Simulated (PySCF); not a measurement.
# Changing the system itself: LiPb (quartet)

How does LiPb (quartet) answer to another spin, charge, distance or environment?

Method: each script names its method and basis; program: PySCF 2.14.0.

## Step 1: Starting geometry

LiPb (quartet): 2 atoms, charge 0, spin multiplicity 4.

Bond lengths: Li1–Pb2 2.546 Å.

## Step 2: The run that the others are compared with

File input.py:

```python
from pyscf import gto, scf

mol = gto.M(
    atom='Li 0 0 0; Pb 0 0 2.546',
    basis='sbkjc',
    ecp={'Li': 'sbkjc', 'Pb': 'sbkjc'},
    charge=0,
    spin=3,
    verbose=4,
)
mf = scf.UHF(mol)
mf.kernel()
mf.dip_moment()
print('orbital energies (hartree):', [e[max(0, n-3):n+3].round(4) for e, n in zip(mf.mo_energy, mol.nelec)])
```

Launch:

```sh
OMP_NUM_THREADS=1 python input.py
```

Its log is not repeated here.

Base result: E(SCF) = -3.583561 Eh, 10 cycles, ⟨S²⟩ = 3.753, μ = 5.94 D.

The bond length is a typed value, not an optimised one. The quartet is typed in the script; nothing here shows that it is the ground state.

## Step 3: Bond 5.092 Å

Run 1 changes bond length: 2.546 Å → 5.092 Å.

Edit input.py of step 2 so:

```diff
@@ -3,3 +3,3 @@
 mol = gto.M(
-    atom='Li 0 0 0; Pb 0 0 2.546',
+    atom='Li 0 0 0; Pb 0 0 5.092',
     basis='sbkjc',
```

Launch:

```sh
OMP_NUM_THREADS=1 python input.py
```

What it wrote:

```text
PySCF version 2.14.0

[INPUT] verbose = 4
[INPUT] num. atoms = 2
[INPUT] num. electrons = 5
[INPUT] charge = 0
[INPUT] spin (= nelec alpha-beta = 2S) = 3
[INPUT] symmetry False subgroup None
[INPUT] Mole.unit = angstrom
[INPUT] Symbol           X                Y                Z      unit          X                Y                Z       unit  Magmom
[INPUT]  1 Li     0.000000000000   0.000000000000   0.000000000000 AA    0.000000000000   0.000000000000   0.000000000000 Bohr   0.0
[INPUT]  2 Pb     0.000000000000   0.000000000000   5.092000000000 AA    0.000000000000   0.000000000000   9.622485426285 Bohr   0.0

nuclear repulsion = 0.415693017219167
number of shells = 8
number of NR pGTOs = 36
number of NR cGTOs = 16
basis = sbkjc
ecp = {'Li': 'sbkjc', 'Pb': 'sbkjc'}

******** <class 'pyscf.scf.uhf.UHF'> ********
method = UHF
initial guess = minao
damping factor = 0
level_shift factor = 0
DIIS = <class 'pyscf.scf.diis.CDIIS'>
diis_start_cycle = 1
diis_space = 8
diis_damp = 0
SCF conv_tol = 1e-09
SCF conv_tol_grad = None
SCF max_cycles = 50
direct_scf = True
direct_scf_tol = 1e-13
number electrons alpha = 4  beta = 1
Set gradient conv threshold to 3.16228e-05
init E= -3.26000440859678
[... the frontier-level lines of each cycle are left out ...]

cycle= 1 E= -3.54104070861972  delta_E= -0.281  |g|= 0.0584  |ddm|= 1.11
cycle= 2 E= -3.55248835063371  delta_E= -0.0114  |g|= 0.0227  |ddm|= 0.288
cycle= 3 E= -3.55530352345219  delta_E= -0.00282  |g|= 0.00785  |ddm|= 0.165
cycle= 4 E= -3.5558185336285  delta_E= -0.000515  |g|= 0.00232  |ddm|= 0.0707
cycle= 5 E= -3.55587780824485  delta_E= -5.93e-05  |g|= 0.000733  |ddm|= 0.0225
cycle= 6 E= -3.55588429219101  delta_E= -6.48e-06  |g|= 0.000369  |ddm|= 0.00665
cycle= 7 E= -3.55588612530513  delta_E= -1.83e-06  |g|= 5.42e-05  |ddm|= 0.00509
cycle= 8 E= -3.55588615746109  delta_E= -3.22e-08  |g|= 1.87e-05  |ddm|= 0.000724
cycle= 9 E= -3.55588615916484  delta_E= -1.7e-09  |g|= 7.7e-06  |ddm|= 0.000176
cycle= 10 E= -3.555886159673  delta_E= -5.08e-10  |g|= 2.06e-06  |ddm|= 8.73e-05
Extra cycle  E= -3.5558861596919  delta_E= -1.89e-11  |g|= 1.21e-06  |ddm|= 1.08e-05
converged SCF energy = -3.5558861596919  <S^2> = 3.7502407  2S+1 = 4.0001204
Dipole moment(X, Y, Z, Debye):  0.00000,  0.00000, -1.54074
orbital energies (hartree): [array([-0.2454, -0.2454, -0.2032, -0.0198,  0.0182,  0.0182]), array([-0.4934,  0.0097,  0.0252,  0.0344])]
```

It took 0.53 s on 1 thread of Arm Neoverse V2, shared host.

Outcome: E(SCF) = -3.555886 Eh (+0.7531 eV), 10 cycles, ⟨S²⟩ = 3.750, μ = 1.54 D.

## Step 4: Bond 0.3 Å

Run 2 changes bond length: 2.546 Å → 0.3 Å.

Edit input.py of step 2 so:

```diff
@@ -3,3 +3,3 @@
 mol = gto.M(
-    atom='Li 0 0 0; Pb 0 0 2.546',
+    atom='Li 0 0 0; Pb 0 0 0.3',
     basis='sbkjc',
```

Launch:

```sh
OMP_NUM_THREADS=1 python input.py
```

What it wrote:

```text
[... 11 set-up lines left out, the same as in an earlier log ...]
[INPUT]  2 Pb     0.000000000000   0.000000000000   0.300000000000 AA    0.000000000000   0.000000000000   0.566917837370 Bohr   0.0
[... 1 set-up line left out, the same as in an earlier log ...]
nuclear repulsion = 7.0556961456
[... 22 set-up lines left out, the same as in an earlier log ...]
init E= 1.97950099344832
[... the frontier-level lines of each cycle are left out ...]

cycle= 1 E= 1.95497850521438  delta_E= -0.0245  |g|= 0.0663  |ddm|= 1.47
cycle= 2 E= 1.94547112266533  delta_E= -0.00951  |g|= 0.018  |ddm|= 0.396
cycle= 3 E= 1.94458791726585  delta_E= -0.000883  |g|= 0.00463  |ddm|= 0.142
cycle= 4 E= 1.94452422617069  delta_E= -6.37e-05  |g|= 0.0012  |ddm|= 0.0424
cycle= 5 E= 1.94451955493026  delta_E= -4.67e-06  |g|= 0.000256  |ddm|= 0.0114
cycle= 6 E= 1.94451932908274  delta_E= -2.26e-07  |g|= 4.66e-05  |ddm|= 0.00231
cycle= 7 E= 1.94451932342423  delta_E= -5.66e-09  |g|= 4.46e-06  |ddm|= 0.000391
cycle= 8 E= 1.94451932337425  delta_E= -5e-11  |g|= 6.82e-07  |ddm|= 4.08e-05
Extra cycle  E= 1.94451932337305  delta_E= -1.2e-12  |g|= 2.84e-07  |ddm|= 4.27e-06
converged SCF energy = 1.94451932337305  <S^2> = 3.7502718  2S+1 = 4.0001359
Dipole moment(X, Y, Z, Debye):  0.00000, -0.00000, -0.07906
orbital energies (hartree): [array([-0.3499, -0.3499, -0.3246,  0.0331,  0.0468,  0.0468]), array([-0.4802,  0.0014,  0.0014,  0.0105])]
```

It took 0.53 s on 1 thread of Arm Neoverse V2, shared host.

The geometry (0.3 Å) is unsound on purpose, so the numbers below don't describe LiPb (quartet) as the base run means it. Outcome: E(SCF) = 1.944519 Eh, 8 cycles, ⟨S²⟩ = 3.750, μ = 0.08 D.

## Step 5: Bond 2.622 Å

Run 3 changes bond length: 2.546 Å → 2.622 Å.

Edit input.py of step 2 so:

```diff
@@ -3,3 +3,3 @@
 mol = gto.M(
-    atom='Li 0 0 0; Pb 0 0 2.546',
+    atom='Li 0 0 0; Pb 0 0 2.622',
     basis='sbkjc',
```

Launch:

```sh
OMP_NUM_THREADS=1 python input.py
```

What it wrote:

```text
[... 11 set-up lines left out, the same as in an earlier log ...]
[INPUT]  2 Pb     0.000000000000   0.000000000000   2.622000000000 AA    0.000000000000   0.000000000000   4.954861898610 Bohr   0.0
[... 1 set-up line left out, the same as in an earlier log ...]
nuclear repulsion = 0.807287888512586
[... 22 set-up lines left out, the same as in an earlier log ...]
init E= -3.31188091828576
[... the frontier-level lines of each cycle are left out ...]

cycle= 1 E= -3.56977057988921  delta_E= -0.258  |g|= 0.0628  |ddm|= 1.25
cycle= 2 E= -3.58197019345625  delta_E= -0.0122  |g|= 0.0213  |ddm|= 0.294
cycle= 3 E= -3.58396182792373  delta_E= -0.00199  |g|= 0.00866  |ddm|= 0.121
cycle= 4 E= -3.58449405288136  delta_E= -0.000532  |g|= 0.00405  |ddm|= 0.0663
cycle= 5 E= -3.58465142352942  delta_E= -0.000157  |g|= 0.00102  |ddm|= 0.0502
cycle= 6 E= -3.58465891772253  delta_E= -7.49e-06  |g|= 0.000127  |ddm|= 0.013
cycle= 7 E= -3.58465898001255  delta_E= -6.23e-08  |g|= 4.49e-05  |ddm|= 0.000956
cycle= 8 E= -3.58465898924633  delta_E= -9.23e-09  |g|= 1.45e-05  |ddm|= 0.000287
cycle= 9 E= -3.5846589904389  delta_E= -1.19e-09  |g|= 2.1e-06  |ddm|= 0.000136
cycle= 10 E= -3.58465899045915  delta_E= -2.03e-11  |g|= 4.64e-07  |ddm|= 2.35e-05
Extra cycle  E= -3.58465899046003  delta_E= -8.82e-13  |g|= 2.08e-07  |ddm|= 4.7e-06
converged SCF energy = -3.58465899046003  <S^2> = 3.7531739  2S+1 = 4.0015866
Dipole moment(X, Y, Z, Debye):  0.00000,  0.00000, -6.17340
orbital energies (hartree): [array([-0.2613, -0.2221, -0.2221, -0.0136,  0.0296,  0.0296]), array([-0.4532, -0.0091,  0.0267,  0.0267])]
```

Run time: 0.54 s. Hardware: 1 thread of Arm Neoverse V2, shared host.

This run: E(SCF) = -3.584659 Eh (-0.0299 eV), 10 cycles, ⟨S²⟩ = 3.753, μ = 6.17 D.

## Step 6: Bond 2.724 Å

Run 4 changes bond length: 2.546 Å → 2.724 Å.

Edit input.py of step 2 so:

```diff
@@ -3,3 +3,3 @@
 mol = gto.M(
-    atom='Li 0 0 0; Pb 0 0 2.546',
+    atom='Li 0 0 0; Pb 0 0 2.724',
     basis='sbkjc',
```

Launch:

```sh
OMP_NUM_THREADS=1 python input.py
```

What it wrote:

```text
[... 11 set-up lines left out, the same as in an earlier log ...]
[INPUT]  2 Pb     0.000000000000   0.000000000000   2.724000000000 AA    0.000000000000   0.000000000000   5.147613963315 Bohr   0.0
[... 1 set-up line left out, the same as in an earlier log ...]
nuclear repulsion = 0.777059046872247
[... 22 set-up lines left out, the same as in an earlier log ...]
init E= -3.31004658176912
[... the frontier-level lines of each cycle are left out ...]

cycle= 1 E= -3.57073571139094  delta_E= -0.261  |g|= 0.0617  |ddm|= 1.21
cycle= 2 E= -3.582503762285  delta_E= -0.0118  |g|= 0.0209  |ddm|= 0.288
cycle= 3 E= -3.58438818972011  delta_E= -0.00188  |g|= 0.00829  |ddm|= 0.118
cycle= 4 E= -3.58487977366096  delta_E= -0.000492  |g|= 0.00399  |ddm|= 0.0618
cycle= 5 E= -3.58503984106566  delta_E= -0.00016  |g|= 0.00115  |ddm|= 0.0485
cycle= 6 E= -3.58505067705438  delta_E= -1.08e-05  |g|= 0.000125  |ddm|= 0.0161
cycle= 7 E= -3.58505074161473  delta_E= -6.46e-08  |g|= 3.79e-05  |ddm|= 0.00121
cycle= 8 E= -3.58505074831058  delta_E= -6.7e-09  |g|= 1.31e-05  |ddm|= 0.000322
cycle= 9 E= -3.58505074925895  delta_E= -9.48e-10  |g|= 2.82e-06  |ddm|= 0.000111
Extra cycle  E= -3.58505074928577  delta_E= -2.68e-11  |g|= 1.51e-06  |ddm|= 2.1e-05
converged SCF energy = -3.58505074928577  <S^2> = 3.7534198  2S+1 = 4.0017095
Dipole moment(X, Y, Z, Debye): -0.00000, -0.00000, -6.47321
orbital energies (hartree): [array([-0.2587, -0.2194, -0.2194, -0.0153,  0.0278,  0.0278]), array([-0.451 , -0.0109,  0.0264,  0.0264])]
```

It took 0.54 s on 1 thread of Arm Neoverse V2, shared host.

Outcome: E(SCF) = -3.585051 Eh (-0.0405 eV), 9 cycles, ⟨S²⟩ = 3.753, μ = 6.47 D.

## Step 7: Comparison

```
                 run  E(SCF) (hartree)  from base (eV)  cycles  gap, α spin (eV)  dipole (D)
                base         -3.583561               0      10              5.77        5.94
        bond 5.092 Å         -3.555886         +0.7531      10              4.99        1.54
bond 0.3 Å (unsound)          1.944519  not comparable       8              9.73        0.08
        bond 2.622 Å         -3.584659         -0.0299      10              5.67        6.17
        bond 2.724 Å         -3.585051         -0.0405       9              5.55        6.47
```

**Reading.** The largest comparable shift of the SCF energy, +0.753 eV, comes with the run “bond 5.092 Å”. Rows marked unsound come from settings spoiled on purpose.
